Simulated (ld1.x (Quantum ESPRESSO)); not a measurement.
# Pseudopotential generation for europium: ultrasoft, PBE

Task: generate the file, and judge it by its errors in other configurations, its logarithmic derivatives, its ghosts and its cutoff.

Method: ld1.x (Quantum ESPRESSO) 7.5, PBE, scalar-relativistic.

## Step 1: Settings

The settings as typed:

```
element                 : europium (Eu, Z = 63)
type                    : ultrasoft
frozen core             : [Kr] 4d10
valence charge          : 17
reference configuration : 4f7 5s2 5p6 5d0 6s2 6p0
partial waves           : 5s (bound): rcut 2.10, rcutus 2.85 bohr; 6s (bound): rcut 2.10, rcutus 2.85 bohr; 5p (bound): rcut 2.15, rcutus 2.40 bohr; 6p (bound, empty): rcut 2.15, rcutus 2.40 bohr; 5d (bound, empty): rcut 2.70, rcutus 3.05 bohr; 5d channel at 1.05 Ry: rcut 2.70, rcutus 3.05 bohr; 4f (bound): rcut 1.00, rcutus 1.35 bohr; 4f channel at 2.5 Ry: rcut 1.00, rcutus 1.35 bohr
local potential         : all-electron potential smoothed inside 1.25 bohr (lloc = -1)
core correction         : Bessel-smoothed model core, default radius (core density twice the valence density)
augmentation charge     : PSQ, inside the norm-conserving radii
```

The nodes and maxima of the atom's own shells, from an earlier all-electron run, set the scale for the radii.

All-electron outer shells of the reference configuration (PBE, scalar-relativistic, ld1.x):

```json
{"shell": "4p", "level (eV)": "-258.32", "outermost node (bohr)": "0.30", "outermost maximum (bohr)": "0.55"}
{"shell": "4d", "level (eV)": "-134.83", "outermost node (bohr)": "0.27", "outermost maximum (bohr)": "0.57"}
{"shell": "5s", "level (eV)": "-44.66", "outermost node (bohr)": "0.67", "outermost maximum (bohr)": "1.23"}
{"shell": "5p", "level (eV)": "-23.77", "outermost node (bohr)": "0.72", "outermost maximum (bohr)": "1.41"}
{"shell": "6s", "level (eV)": "-3.62", "outermost node (bohr)": "1.67", "outermost maximum (bohr)": "3.60"}
{"shell": "4f", "level (eV)": "-2.72", "outermost node (bohr)": "–", "outermost maximum (bohr)": "0.60"}
{"shell": "5d", "level (eV)": "-1.56", "outermost node (bohr)": "0.82", "outermost maximum (bohr)": "2.16"}
{"shell": "6p", "level (eV)": "-1.20", "outermost node (bohr)": "2.02", "outermost maximum (bohr)": "4.93"}
```

## Step 2: The generation run

Eu.in

```
 &input
   title='Eu', zed=63., rel=1, dft='PBE', iswitch=3,
   config='[Xe] 4f7 5d0 6s2 6p0',
   nld=4, rlderiv=3.30, eminld=-5.0, emaxld=5.0, deld=0.02
 /
 &inputp
   pseudotype=3, tm=.true., lloc=-1, rcloc=1.25,
   nlcc=.true., new_core_ps=.true.,
   which_augfun='PSQ', rmatch_augfun_nc=.true.,
   file_pseudopw='Eu.UPF', file_wfcaegen='ae.wfc', file_wfcncgen='nc.wfc', file_beta='beta', file_chi='chi', file_wfcusgen='us.wfc'
 /
8
5S  1  0   2.00   0.00  2.10  2.85  0.0
6S  2  0   2.00   0.00  2.10  2.85  0.0
5P  2  1   6.00   0.00  2.15  2.40  0.0
6P  3  1   0.00   0.00  2.15  2.40  0.0
5D  3  2   0.00   0.00  2.70  3.05  0.0
5D  3  2   0.00   1.05  2.70  3.05  0.0
4F  4  3   7.00   0.00  1.00  1.35  0.0
4F  4  3   0.00   2.50  1.00  1.35  0.0
 &test
   configts(1)='4f7 5s2 5p6 5d0 6s2 6p0'
 /
```

Launch:

```bash
ld1.x < Eu.in > Eu.out
```

What the program wrote to Eu.out (without the banner and most projector matrices):

```text
     Program LD1 v.7.5
     --------------------------- All-electron run ----------------------------

     Eu
     scalar relativistic calculation

     atomic number is 63.00
     dft =PBE   lsd =0 sic =0 latt =0  beta=0.20 tr2=1.0E-14
     Exchange-correlation= PBE
                           (   1   4   3   4   0   0   0)
     mesh =1261 r(mesh) = 100.16965 a.u. xmin = -7.00 dx = 0.01250
     1 Ry =  13.60569312 eV, c = 137.03599908

     n l     nl                  e(Ry)          e(Ha)          e(eV)
     1 0     1S 1( 2.00)     -3555.2366     -1777.6183    -48371.4578
     2 0     2S 1( 2.00)      -583.8115      -291.9057     -7943.1601
     2 1     2P 1( 6.00)      -520.1192      -260.0596     -7076.5819
     3 0     3S 1( 2.00)      -128.4701       -64.2351     -1747.9252
     3 1     3P 1( 6.00)      -108.6520       -54.3260     -1478.2859
     4 0     4S 1( 2.00)       -25.5039       -12.7520      -346.9986
     4 1     4P 1( 6.00)       -18.9862        -9.4931      -258.3200
     3 2     3D 1(10.00)       -82.1721       -41.0860     -1118.0082
     5 0     5S 1( 2.00)        -3.2828        -1.6414       -44.6643
     5 1     5P 1( 6.00)        -1.7473        -0.8736       -23.7732
     4 2     4D 1(10.00)        -9.9095        -4.9548      -134.8257
     4 3     4F 1( 7.00)        -0.1997        -0.0998        -2.7164
     5 2     5D 1( 0.00)        -0.1144        -0.0572        -1.5568
     6 0     6S 1( 2.00)        -0.2663        -0.1331        -3.6227
     6 1     6P 1( 0.00)        -0.0879        -0.0440        -1.1962

     final scf error:  7.6E-16 reached in  30 iterations

     Etot =  -21688.134433 Ry,  -10844.067217 Ha, -295082.101508 eV

     Ekin =   23237.148930 Ry,   11618.574465 Ha,  316157.517392 eV
     Encl =  -52865.583343 Ry,  -26432.791672 Ha, -719272.903739 eV
     Eh   =    8424.299131 Ry,    4212.149565 Ha,  114618.428746 eV
     Exc  =    -483.999150 Ry,    -241.999575 Ha,   -6585.143907 eV

     normalization and overlap integrals

     s(1S/1S) =  1.000000  <r> =   0.0223  <r2> =    0.0007  r(max) =   0.0142
     s(2S/2S) =  1.000000  <r> =   0.0951  <r2> =    0.0107  r(max) =   0.0806
     s(2P/2P) =  1.000000  <r> =   0.0839  <r2> =    0.0086  r(max) =   0.0652
     s(3S/3S) =  1.000000  <r> =   0.2495  <r2> =    0.0711  r(max) =   0.2275
     s(3P/3P) =  1.000000  <r> =   0.2480  <r2> =    0.0713  r(max) =   0.2247
     s(4S/4S) =  1.000000  <r> =   0.5660  <r2> =    0.3615  r(max) =   0.5256
     s(4P/4P) =  1.000000  <r> =   0.5994  <r2> =    0.4086  r(max) =   0.5526
     s(3D/3D) =  1.000000  <r> =   0.2259  <r2> =    0.0600  r(max) =   0.1839
     s(5S/5S) =  1.000000  <r> =   1.3808  <r2> =    2.1470  r(max) =   1.2298
     s(5P/5P) =  1.000000  <r> =   1.6302  <r2> =    3.0277  r(max) =   1.4111
     s(4D/4D) =  1.000000  <r> =   0.6541  <r2> =    0.4967  r(max) =   0.5737
     s(4F/4F) =  1.000000  <r> =   0.9778  <r2> =    1.3493  r(max) =   0.5956
     s(5D/5D) =  1.000000  <r> =   3.3753  <r2> =   14.4915  r(max) =   2.1584
     s(6S/6S) =  1.000000  <r> =   4.2666  <r2> =   20.7166  r(max) =   3.6034
     s(6P/6P) =  1.000000  <r> =   6.0331  <r2> =   41.9713  r(max) =   4.9252

     ------------------------ End of All-electron run ------------------------

     --------------------- Generating US pseudopotential ---------------------

      Generating local potential from pseudized AE potential:
      Matching radius rcloc =   1.2500

      Local pseudo, rcloc= 1.261 Estimated cut-off energy=    15.58 Ry

      Computing core charge for nlcc:

       r > 0.87 : true rho core
      Core charge pseudized with two Bessel functions
      Integrated core pseudo-charge :  25.63
      Wfc-us  5S rcutus= 2.877  Estimated cut-off energy=     7.08 Ry
      Wfc-us  6S rcutus= 2.877  Estimated cut-off energy=    14.40 Ry
      Wfc-us  5P rcutus= 2.415  Estimated cut-off energy=    14.45 Ry
      Wfc-us  6P rcutus= 2.415  Estimated cut-off energy=    26.05 Ry
      Wfc-us  5D rcutus= 3.025  Estimated cut-off energy=    12.38 Ry
      Wfc-us  5D rcutus= 3.025  Estimated cut-off energy=    21.62 Ry
      Wfc-us  4F rcutus= 1.359  Estimated cut-off energy=    85.60 Ry
      Wfc-us  4F rcutus= 1.359  Estimated cut-off energy=   144.24 Ry

      Problem with multipole  6  2:  6  2 l3=  2      0.0000155
      Problem with multipole  6  2:  6  2 l3=  4      0.0001102

     Q pseudized with Bessel functions
     Expected ecutrho=     588.5532 due to l1=  2   l2=  3

     ------------------- End of pseudopotential generation -------------------

     [... the all-electron block is printed once more ...]


     Computing logarithmic derivative in   3.28096
     Computing logarithmic derivative in   3.28096
     Computing the partial wave expansion
     R is outside the sphere for l=    0 j= 0.00
     R is outside the sphere for l=    0 j= 0.00
     R is outside the sphere for l=    1 j= 0.00
     R is outside the sphere for l=    1 j= 0.00
     R is outside the sphere for l=    2 j= 0.00
     R is outside the sphere for l=    2 j= 0.00
     R is outside the sphere for l=    3 j= 0.00
     R is outside the sphere for l=    3 j= 0.00

     ---------------------- Testing the pseudopotential ----------------------

     Eu
     scalar relativistic calculation

     atomic number is 63.00   valence charge is 17.00
     dft =PBE   lsd =0 sic =0 latt =0  beta=0.20 tr2=1.0E-14
     mesh =1261 r(mesh) = 100.16965 xmin = -7.00 dx = 0.01250

     n l     nl             e AE (Ry)        e PS (Ry)    De AE-PS (Ry)
     4 3     4F   1( 7.00)       -0.19965       -0.19964       -0.00001
     1 0     5S   1( 2.00)       -3.28277       -3.28276       -0.00000
     2 1     5P   1( 6.00)       -1.74730       -1.74729       -0.00000
     3 2     5D   1( 0.00)       -0.11443       -0.11443       -0.00000
     2 0     6S   1( 2.00)       -0.26626       -0.26626       -0.00000
     3 1     6P   1( 0.00)       -0.08792       -0.08791       -0.00000

     eps = 6.2E-15  iter =  8

     Etot =  -21688.134433 Ry,  -10844.067217 Ha, -295082.101508 eV
     Etotps =  -284.336006 Ry,    -142.168003 Ha,   -3868.588448 eV

     Ekin =      63.754904 Ry,      31.877452 Ha,     867.429653 eV
     Encl =    -491.298827 Ry,    -245.649414 Ha,   -6684.461073 eV
     Ehrt =     178.010195 Ry,      89.005097 Ha,    2421.952084 eV
     Ecxc =    -124.354737 Ry,     -62.177368 Ha,   -1691.932384 eV
     (Ecc =     -90.912206 Ry,     -45.456103 Ha,   -1236.923579 eV)
     Epseu=      89.552459 Ry,      44.776229 Ha,    1218.423272 eV

     ---------------------- End of pseudopotential test ----------------------
```

Wall time 1.8 s (1 thread of Neoverse-V2, shared host). (Generation and the later configuration tests together.)

Partial waves on a coarse radial grid (AE all-electron, PS pseudo):

| r (bohr) | 6s AE | 6s PS | 4f AE | 4f PS |
| --- | --- | --- | --- | --- |
| 0.152 | 0.0838 | 0.2344 | 0.1931 | 0.0028 |
| 0.305 | -0.0379 | 0.4491 | 0.6737 | 0.0390 |
| 0.458 | -0.1498 | 0.6236 | 0.9629 | 0.1583 |
| 0.610 | -0.0458 | 0.7431 | 1.0254 | 0.3619 |
| 0.762 | 0.1071 | 0.8012 | 0.9685 | 0.5809 |
| 0.915 | 0.2116 | 0.7966 | 0.8679 | 0.7202 |
| 1.068 | 0.2467 | 0.7340 | 0.7606 | 0.7335 |
| 1.220 | 0.2246 | 0.6252 | 0.6612 | 0.6609 |
| 1.372 | 0.1647 | 0.4841 | 0.5728 | 0.5728 |
| 1.525 | 0.0831 | 0.3251 | 0.4955 | 0.4955 |
| 1.678 | -0.0069 | 0.1641 | 0.4290 | 0.4290 |
| 1.830 | -0.0960 | 0.0145 | 0.3725 | 0.3725 |
| 1.982 | -0.1797 | -0.1164 | 0.3243 | 0.3243 |
| 2.135 | -0.2556 | -0.2251 | 0.2830 | 0.2830 |
| 2.288 | -0.3216 | -0.3104 | 0.2478 | 0.2478 |
| 2.440 | -0.3774 | -0.3749 | 0.2180 | 0.2180 |
| 2.592 | -0.4236 | -0.4236 | 0.1925 | 0.1925 |
| 2.745 | -0.4611 | -0.4612 | 0.1704 | 0.1704 |
| 2.898 | -0.4906 | -0.4906 | 0.1515 | 0.1515 |
| 3.050 | -0.5126 | -0.5126 | 0.1352 | 0.1352 |
| 3.202 | -0.5284 | -0.5284 | 0.1211 | 0.1211 |
| 3.355 | -0.5387 | -0.5387 | 0.1088 | 0.1088 |
| 3.508 | -0.5441 | -0.5441 | 0.0980 | 0.0980 |
| 3.660 | -0.5452 | -0.5452 | 0.0886 | 0.0886 |
| 3.812 | -0.5424 | -0.5424 | 0.0803 | 0.0803 |
| 3.965 | -0.5364 | -0.5364 | 0.0729 | 0.0729 |

(Part 1 of 2 ends here.)
